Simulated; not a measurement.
**GeH4O: molecular dynamics**

Aim: follow the molecule's vibrations and see whether its bonds hold. The start is relaxed first. Runs: 40 steps of 2.5 fs under a Nosé-Hoover thermostat at 1000 K; 40 steps of 2.5 fs at constant energy (fourth-order Milne integrator), with velocities drawn for 300 K. SMILES of the start: [OH][GeH3].

Method: RKS PBE-D4/def2-SVP.

**1. The system as given**

Bond lengths: Ge1–H2 1.550 Å, Ge1–H3 1.550 Å, Ge1–H4 1.549 Å, Ge1–O5 1.769 Å, O5–H6 1.010 Å. Angles: H2–Ge1–H3 109.5°, H2–Ge1–H4 109.5°, H2–Ge1–O5 109.5°, H3–Ge1–H4 109.5°, H3–Ge1–O5 109.5°, H4–Ge1–O5 109.5°, Ge1–O5–H6 109.5°.

Coordinates:

```xyz
6

Ge    0.0000    0.0000    0.0000
H     0.0000    0.0000    1.5500
H     1.4616    0.0000   -0.5162
H    -0.7300    1.2648   -0.5162
O    -0.8337   -1.4443   -0.5894
H    -1.2883   -1.9100    0.1830
```

**2. Relaxing the start**

File input.yaml:

```yaml
crystal:
  periodic: [false, false, false]
  atoms:
    - { symbol: Ge, position_ang: [0.0, 0.0, 0.0] }
    - { symbol: H, position_ang: [0.0, 0.0, 1.55] }
    - { symbol: H, position_ang: [1.4616, 0.0, -0.5162] }
    - { symbol: H, position_ang: [-0.73, 1.2648, -0.5162] }
    - { symbol: O, position_ang: [-0.8337, -1.4443, -0.5894] }
    - { symbol: H, position_ang: [-1.2883, -1.91, 0.183] }
basis:
  gaussian: { orbitals: def2-SVP }
hamiltonian:
  xc: pbe
  dispersion: d4
relax:
  f_tol: 0.02
  max_steps: 40
```

On the command line:

```sh
dft run input.yaml --threads 1 --pin off --max-ram 2048MiB --backend cpu --events-out ev --progress --plain --runs-dir out
```

What it wrote, cut to the lines that bear on the results:

```text
Warning: RAYON_NUM_THREADS=1 ignored (pool sized by the plan → 1); use --threads N
[...]
Functional definition: PBE
[...]
726 factors; their error is unknown
[...]
mean field -58610.68344707 eV, -2153.9028889317 hartree, gradient 7.1e-5 eV, S^2 0.000000; 0 other end points of the search recorded, 0 dependent functions left out
[...]
reference -58610.68347761 eV, -2153.9028900542 hartree; 22, 22 occupied and 44, 44 virtual orbitals, 726 factors
relax step   1: F+E_penalty+E_count = -58610.75000762 eV  Δ(F+E_penalty+E_count) = +0.000e0 eV  max|allowed force component| = 1.506e0 eV/Å  Δτ_max = 0.0000 Å  (24 SCF iters, accepted)
[...]
relax step   3: F+E_penalty+E_count = -58610.80329590 eV  Δ(F+E_penalty+E_count) = -7.480e-3 eV  max|allowed force component| = 4.266e-2 eV/Å  Δτ_max = 0.0269 Å  (23 SCF iters, accepted)
[...]
relax step   5: F+E_penalty+E_count = -58610.81644010 eV  Δ(F+E_penalty+E_count) = -7.784e-3 eV  max|allowed force component| = 2.146e-1 eV/Å  Δτ_max = 0.0523 Å  (22 SCF iters, accepted)
[...]
relax step   7: F+E_penalty+E_count = -58610.82050226 eV  Δ(F+E_penalty+E_count) = -4.062e-3 eV  max|allowed force component| = 9.931e-2 eV/Å  Δτ_max = 0.0510 Å  (22 SCF iters, accepted)
[...]
relax step   9: F+E_penalty+E_count = -58610.78924791 eV  Δ(F+E_penalty+E_count) = +3.448e-2 eV  max|allowed force component| = 1.611e0 eV/Å  Δτ_max = 0.1459 Å  (28 SCF iters, rejected (line search))
[...]
relax step  10: F+E_penalty+E_count = -58610.82390098 eV  Δ(F+E_penalty+E_count) = -1.758e-4 eV  max|allowed force component| = 5.955e-2 eV/Å  Δτ_max = 0.0269 Å  (22 SCF iters, accepted)
[...]
relax step  11: F+E_penalty+E_count = -58610.82402923 eV  Δ(F+E_penalty+E_count) = -1.283e-4 eV  max|allowed force component| = 8.813e-4 eV/Å  Δτ_max = 0.0082 Å  (22 SCF iters, accepted)
726 factors; their error is unknown
mean field -58610.75785500 eV, -2153.9056233727 hartree, gradient 4.7e-5 eV, S^2 0.000000; 1 other end points of the search recorded, 0 dependent functions left out
[...]
reference -58610.75788520 eV, -2153.9056244824 hartree; 22, 22 occupied and 44, 44 virtual orbitals, 726 factors
Total energy: -58610.82405942 eV, -2153.9080563403 hartree
Atom 0 at     0.037807    -0.009068     0.064022 Å, force     0.000388    -0.000600    -0.000280 eV/Å
Atom 1 at     0.128672     0.091686     1.615636 Å, force     0.000192     0.000369     0.000416 eV/Å
Atom 2 at     1.443810     0.018243    -0.575204 Å, force    -0.000600    -0.000173    -0.000111 eV/Å
Atom 3 at    -0.844420     1.153606    -0.479825 Å, force    -0.000155     0.000235     0.000090 eV/Å
Atom 4 at    -0.629523    -1.609100    -0.436545 Å, force     0.000202     0.000257     0.000766 eV/Å
Atom 5 at    -1.526746    -1.734868    -0.076884 Å, force    -0.000028    -0.000088    -0.000881 eV/Å
Dipole moment:    -0.191009     0.153181     0.168410 e Å
```

Run time: 12 s. Hardware: 1 thread of Arm Neoverse V2, shared host; peak memory 0.11 GiB.

Relaxation path:

| step | energy from step 1 (eV) | largest force component (eV/Å) |
| --- | --- | --- |
| 1 | 0.0000 | 1.5063 |
| 2 | -0.0458 | 0.5609 |
| 3 | -0.0533 | 0.0427 |
| 4 | -0.0586 | 0.4501 |
| 5 | -0.0664 | 0.2146 |
| 6x | -0.0653 | 0.3031 |
| 7 | -0.0705 | 0.0993 |
| 8 | -0.0737 | 0.0072 |
| 9x | -0.0392 | 1.6111 |
| 10 | -0.0739 | 0.0595 |
| 11 | -0.0740 | 0.0009 |

Step 1 is the start. 2 steps were tried and not accepted (marked x).

After: Bond lengths: Ge1–H2 1.558 Å, Ge1–H3 1.545 Å, Ge1–H4 1.558 Å, Ge1–O5 1.804 Å, O5–H6 0.975 Å. Angles: H2–Ge1–H3 111.0°, H2–Ge1–H4 109.4°, H2–Ge1–O5 110.8°, H3–Ge1–H4 111.0°, H3–Ge1–O5 103.7°, H4–Ge1–O5 110.8°, Ge1–O5–H6 110.6°.

**3. Run 1**

40 steps of 2.5 fs under a Nosé-Hoover thermostat at 1000 K, from the relaxed start.

File input.yaml:

```yaml
crystal:
  periodic: [false, false, false]
  atoms:
    - { symbol: Ge, position_ang: [0.037807, -0.009068, 0.064022] }
    - { symbol: H, position_ang: [0.128672, 0.091686, 1.615636] }
    - { symbol: H, position_ang: [1.44381, 0.018243, -0.575204] }
    - { symbol: H, position_ang: [-0.84442, 1.153606, -0.479825] }
    - { symbol: O, position_ang: [-0.629523, -1.6091, -0.436545] }
    - { symbol: H, position_ang: [-1.526746, -1.734868, -0.076884] }
basis:
  gaussian: { orbitals: def2-SVP }
hamiltonian:
  xc: pbe
  dispersion: d4
md:
  timestep: 2.5
  n_steps: 40
  ensemble: nvt_nose_hoover
  temperature: 1000.0
  initial_velocities: maxwell_boltzmann
  seed: 144326
  nose_hoover: { tau: 300.0, chain_length: 1 }
```

On the command line:

```sh
dft run input.yaml --threads 1 --pin off --max-ram 2048MiB --backend cpu --events-out ev --progress --plain --runs-dir out
```

What it wrote, cut to the lines that bear on the results:

```text
Warning: RAYON_NUM_THREADS=1 ignored (pool sized by the plan → 1); use --threads N
[...]
[... 1 set-up line as earlier in the session ...]
[...]
726 factors; their error is unknown
[...]
mean field -58610.75785713 eV, -2153.9056234508 hartree, gradient 6.2e-5 eV, S^2 0.000000; 0 other end points of the search recorded, 0 dependent functions left out
[...]
reference -58610.75788752 eV, -2153.9056245677 hartree; 22, 22 occupied and 44, 44 virtual orbitals, 726 factors
md step     0: t =     0.00 fs  T =  1000.0 K  F+E_penalty+E_count = -58610.82403135 eV  E_kin = 0.517040 eV  conserved = -58610.30699135 eV  (22 SCF iters)
[...]
md step    10: t =    25.00 fs  T =   646.4 K  F+E_penalty+E_count = -58610.61063985 eV  E_kin = 0.334235 eV  conserved = -58610.27739237 eV  (23 SCF iters, 7 dispersion substeps)
[...]
md step    39: t =    97.50 fs  T = 19047.8 K  F+E_penalty+E_count = -58603.84029548 eV  E_kin = 9.848469 eV  conserved = -58591.26499929 eV  (40 SCF iters, 19 dispersion substeps)
[...]
md step    40: t =   100.00 fs  T = 18472.5 K  F+E_penalty+E_count = -58603.91959826 eV  E_kin = 9.551044 eV  conserved = -58591.26653098 eV  (166 SCF iters, 19 dispersion substeps)
Total energy: -58603.91964674 eV, -2153.6543238544 hartree
Atom 0 at     0.080582     0.021171     0.077868 Å, force     0.856510    -0.676080    -1.178168 eV/Å
Atom 1 at     0.203793     0.311038     1.582138 Å, force    -0.207723    -0.066601     0.379821 eV/Å
Atom 2 at     1.607469     0.415437    -0.421672 Å, force    -0.773016    -0.042067     0.072681 eV/Å
Atom 3 at    -1.018562     0.836903    -0.696278 Å, force     0.244356    -0.032663     0.227457 eV/Å
Atom 4 at     0.171398    -1.675859    -0.493777 Å, force    -0.120158     0.817436     0.498221 eV/Å
Atom 5 at   -17.385706    -3.153949    -0.069742 Å, force     0.000031    -0.000026    -0.000011 eV/Å
Dipole moment:    -0.484661     0.412317     0.185296 e Å
```

It took 45 s on 1 thread of Arm Neoverse V2, shared host; peak memory 0.11 GiB.

**4. The trajectory**

One step in 3; energies are changes from step 0:

| time (fs) | T (K) | potential energy change (meV/atom) | conserved energy change (meV/atom) |
| --- | --- | --- | --- |
| 0.0 | 1000 | 0.0 | 0.00 |
| 7.5 | 297 | 61.7 | 1.13 |
| 15.0 | 508 | 42.2 | -0.24 |
| 22.5 | 807 | 18.2 | 1.48 |
| 30.0 | 307 | 65.9 | 5.95 |
| 37.5 | 414 | 74.4 | 23.62 |
| 45.0 | 843 | 156.7 | 142.65 |
| 52.5 | 2403 | 287.4 | 407.36 |
| 60.0 | 658 | 218.3 | 187.67 |
| 67.5 | 28227 | 905.4 | 3250.79 |
| 75.0 | 23980 | 1151.2 | 3173.48 |
| 82.5 | 22646 | 1167.7 | 3174.00 |
| 90.0 | 20624 | 1201.3 | 3174.93 |
| 97.5 | 19048 | 1164.0 | 3173.67 |
| 100.0 | 18473 | 1150.7 | 3173.41 |

time (fs), T (K) and a bar:
```
      0.0       1000 #
      5.0        504 
      7.5        297 
     12.5        149 
     17.5        728 #
     22.5        807 #
     25.0        646 #
     30.0        307 
     35.0        294 
     40.0        501 
     42.5        655 #
     47.5       2221 ###
     52.5       2403 ###
     57.5       1220 #
     60.0        658 #
     65.0       6174 #######
     70.0      24750 ##############################
     75.0      23980 #############################
     77.5      23747 #############################
     82.5      22646 ###########################
     87.5      21312 ##########################
     92.5      20086 ########################
     95.0      19598 ########################
    100.0      18473 ######################
```

Bonds that form or break, judged by distance (formed within 1.15 times the sum of covalent radii and held on average over 10 fs, broken when stretched by half; pairs already stretched at the start don't count as bonds):

| time (fs) | bond | event |
| --- | --- | --- |
| 67.5 | O5–H6 | breaks |

**5. Positions and forces**

Positions (Å) and forces (eV/Å):

```xyz
6
time_fs=12.5 T=149 dE=0.4655
Ge    0.027   -0.032    0.050    1.058    3.701    2.881
H     0.269    0.134    1.632   -0.410   -0.311   -0.388
H     1.423    0.149   -0.369    1.351   -0.081   -0.994
H    -0.798    1.231   -0.281   -0.349   -0.046   -0.394
O    -0.589   -1.533   -0.391   -0.599   -2.870   -1.218
H    -1.523   -1.546   -0.192   -1.051   -0.393    0.113
6
time_fs=25.0 T=646 dE=0.2134
Ge    0.048    0.005    0.067   -1.745   -1.573   -0.128
H     0.068   -0.096    1.635    0.297    0.432   -0.293
H     1.345    0.038   -0.718    0.543    0.106    0.039
H    -0.956    1.072   -0.494    0.232    0.093    0.257
O    -0.649   -1.659   -0.421   -1.199    0.572    0.053
H    -1.666   -1.710   -0.396    1.873    0.371    0.073
6
time_fs=37.5 T=414 dE=0.4464
Ge    0.051    0.019    0.076   -0.619   -2.163   -1.768
H     0.220    0.133    1.610    0.074   -0.015    0.013
H     1.385    0.005   -0.803   -0.508    0.149    0.667
H    -0.955    1.085   -0.504    0.227   -0.132    0.248
O    -0.681   -1.742   -0.452    4.756    1.671    0.922
H    -1.584   -1.615   -0.479   -3.930    0.489   -0.082
6
time_fs=50.0 T=447 dE=2.7120
Ge    0.035   -0.009    0.065    1.316    0.553   -0.741
H     0.398    0.304    1.514   -0.271   -0.393    0.802
H     1.549    0.135   -0.549   -1.135   -0.245   -0.024
H    -0.894    1.178   -0.333   -0.041   -0.186   -0.283
O    -0.603   -1.650   -0.418   -5.018    1.086   -0.084
H    -2.095   -1.414   -0.494    5.150   -0.816    0.330
6
time_fs=62.5 T=1285 dE=0.3007
Ge    0.033   -0.027    0.056    1.584    2.654    0.889
H     0.117   -0.066    1.622    0.243    0.352   -0.158
H     1.407    0.087   -0.709   -0.286    0.038    0.404
H    -0.930    1.076   -0.438   -0.080    0.304    0.025
O    -0.598   -1.531   -0.376    0.596   -3.149   -1.077
H    -1.533   -1.542   -0.403   -2.056   -0.199   -0.082
6
time_fs=75.0 T=23980 dE=6.9071
Ge    0.046    0.003    0.066   -0.766   -0.471    0.882
H     0.071   -0.038    1.666    0.276    0.306   -0.589
H     1.370    0.106   -0.687    0.814    0.200   -0.067
H    -0.867    1.128   -0.484   -0.134    0.109   -0.014
O    -0.359   -1.639   -0.426   -0.196   -0.143   -0.211
H    -6.284   -2.062   -0.291    0.006    0.000    0.000
6
time_fs=87.5 T=21312 dE=7.1503
Ge    0.058    0.029    0.078    0.401   -1.665   -0.438
H     0.386    0.391    1.581   -0.437   -0.451   -0.018
H     1.519    0.274   -0.406    0.306   -0.003   -0.398
H    -0.819    1.167   -0.531   -0.196   -0.371   -0.087
O    -0.082   -1.760   -0.499   -0.075    2.489    0.941
H   -12.019   -2.626   -0.176    0.000    0.000    0.000
6
time_fs=100.0 T=18473 dE=6.9044
Ge    0.081    0.021    0.078    0.857   -0.676   -1.178
H     0.204    0.311    1.582   -0.208   -0.067    0.380
H     1.607    0.415   -0.422   -0.773   -0.042    0.073
H    -1.019    0.837   -0.696    0.244   -0.033    0.228
O     0.171   -1.676   -0.494   -0.120    0.817    0.498
H   -17.386   -3.154   -0.070    0.000    0.000    0.000
```

On run 1: The run blows up, reaching 28227 K, so it describes no real motion.

**6. Run 2**

40 steps of 2.5 fs at constant energy (fourth-order milne integrator), with velocities drawn for 300 K, from the relaxed start.

Edit input.yaml of step 3 so:

```diff
@@ -17,6 +17,5 @@
   n_steps: 40
-  ensemble: nvt_nose_hoover
-  temperature: 1000.0
+  ensemble: nve_milne
+  temperature: 300.0
   initial_velocities: maxwell_boltzmann
-  seed: 144326
-  nose_hoover: { tau: 300.0, chain_length: 1 }
+  seed: 382419
```

On the command line:

```sh
dft run input.yaml --threads 1 --pin off --max-ram 2048MiB --backend cpu --events-out ev --progress --plain --runs-dir out
```

What it wrote, cut to the lines that bear on the results:

```text
Warning: RAYON_NUM_THREADS=1 ignored (pool sized by the plan → 1); use --threads N
[...]
[... 1 set-up line as earlier in the session ...]
[...]
726 factors; their error is unknown
[...]
mean field -58610.75785713 eV, -2153.9056234508 hartree, gradient 6.2e-5 eV, S^2 0.000000; 0 other end points of the search recorded, 0 dependent functions left out
[...]
reference -58610.75788752 eV, -2153.9056245677 hartree; 22, 22 occupied and 44, 44 virtual orbitals, 726 factors
md step     0: t =     0.00 fs  T =   300.0 K  F+E_penalty+E_count = -58610.82403135 eV  E_kin = 0.155112 eV  conserved = -58610.66891935 eV  (22 SCF iters)
[...]
md step    10: t =    25.00 fs  T =  4404.1 K  F+E_penalty+E_count = -58603.93605918 eV  E_kin = 2.277092 eV  conserved = -58601.65896730 eV  (36 SCF iters, 39 dispersion substeps)
[...]
md step    39: t =    97.50 fs  T = 52908.0 K  F+E_penalty+E_count = -58603.82211742 eV  E_kin = 27.355559 eV  conserved = -58576.46655864 eV  (41 SCF iters, 33 dispersion substeps)
[...]
md step    40: t =   100.00 fs  T =  4654.2 K  F+E_penalty+E_count = -58603.90169515 eV  E_kin = 2.406385 eV  conserved = -58601.49530971 eV  (123 SCF iters, 33 dispersion substeps)
Total energy: -58603.90174379 eV, -2153.6536659330 hartree
Atom 0 at     0.145475    -0.024458    -0.042530 Å, force     0.494853    -0.892334    -1.569617 eV/Å
Atom 1 at    -0.194165    -1.424165     0.573181 Å, force    -0.060123     0.046834     0.334647 eV/Å
Atom 2 at     1.020880     0.886255     0.794656 Å, force     0.033510     0.417042     0.618754 eV/Å
Atom 3 at    -1.186651     0.554450    -0.623073 Å, force     0.123497     0.093437     0.174150 eV/Å
Atom 4 at     1.231795    -0.704878    -1.321623 Å, force    -0.591740     0.335024     0.442067 eV/Å
Atom 5 at   -37.739476   -13.730778    21.464377 Å, force     0.000002    -0.000003    -0.000001 eV/Å
Dipole moment:    -1.138897    -0.087766     0.868521 e Å
```

Wall time 47 s (1 thread of Arm Neoverse V2, shared host); peak memory 0.11 GiB.

**7. Frames and traces**

The trajectory, every 2 steps (energies from step 0):

| time (fs) | T (K) | potential energy change (meV/atom) | total energy change (meV/atom) |
| --- | --- | --- | --- |
| 0.0 | 300 | 0.0 | 0.00 |
| 5.0 | 169 | 17.7 | 6.47 |
| 10.0 | 189 | 74.2 | 64.62 |
| 15.0 | 86735 | 1015.2 | 8463.60 |
| 20.0 | 40407 | 1138.5 | 4594.67 |
| 25.0 | 4404 | 1148.0 | 1501.66 |
| 30.0 | 53087 | 1165.4 | 5714.16 |
| 35.0 | 40133 | 1171.5 | 4604.10 |
| 40.0 | 4307 | 1165.9 | 1511.16 |
| 45.0 | 53069 | 1157.0 | 5704.22 |
| 50.0 | 40377 | 1151.1 | 4604.75 |
| 55.0 | 4478 | 1160.4 | 1520.41 |
| 60.0 | 52968 | 1160.8 | 5699.36 |
| 65.0 | 40420 | 1139.7 | 4596.92 |
| 70.0 | 4671 | 1156.2 | 1532.92 |
| 75.0 | 52883 | 1168.7 | 5700.02 |
| 80.0 | 40228 | 1164.7 | 4605.40 |
| 85.0 | 4421 | 1157.7 | 1512.80 |
| 90.0 | 52988 | 1164.0 | 5704.37 |
| 95.0 | 40308 | 1163.0 | 4610.62 |
| 100.0 | 4654 | 1153.7 | 1528.93 |

time (fs), T (K) and a bar:
```
      0.0        300 
      5.0        169 
      7.5        137 
     12.5        168 
     17.5       3568 ##
     22.5      53433 ##############################
     25.0       4404 ##
     30.0      53087 ##############################
     35.0      40133 #######################
     40.0       4307 ##
     42.5      40276 #######################
     47.5       4566 ##
     52.5      53059 ##############################
     57.5      40206 #######################
     60.0      52968 ##############################
     65.0      40420 #######################
     70.0       4671 ###
     75.0      52883 ##############################
     77.5       4378 ##
     82.5      53036 ##############################
     87.5      40393 #######################
     92.5       4357 ##
     95.0      40308 #######################
    100.0       4654 ###
```

Bonds that form or break, judged by distance (formed within 1.15 times the sum of covalent radii and held on average over 10 fs, broken when stretched by half; pairs already stretched at the start don't count as bonds):

| time (fs) | bond | event |
| --- | --- | --- |
| 15.0 | O5–H6 | breaks |

On run 2: The temperature runs away to 86735 K: the integration has become unstable, and nothing after that is physical.

**8. Results**

| quantity | value |
| --- | --- |
| relaxation of the start | 8 moves, 0.074 eV lower |
| run 1: length | 40 steps of 2.5 fs |
| run 1: temperature, first and last step | 1000 and 18473 K |
| run 1: temperature, second half | mean 15468 K, from 447 to 28227 K |
| run 1: potential energy, second half | +849 meV/atom from this run's first step |
| run 1: largest change of the conserved energy | 3250.79 meV/atom |
| run 1: bonds formed or broken | 1 |
| run 2: length | 40 steps of 2.5 fs |
| run 2: temperature, first and last step | 300 and 4654 K |
| run 2: temperature, second half | mean 32611 K, from 4357 to 53128 K |
| run 2: potential energy, second half | +1159 meV/atom from this run's first step |
| run 2: largest change of the total energy | 8463.60 meV/atom |
| run 2: bonds formed or broken | 1 |

Mean temperatures of the second halves: none that means anything (unstable run), none that means anything (unstable run). Bonds changed in run 1 (an artefact of the unstable or too long step), run 2 (an artefact of the unstable or too long step). Averages from a run of 100 fs with 6 atoms are rough. The nuclei move classically, without zero-point motion, which matters most for hydrogen.
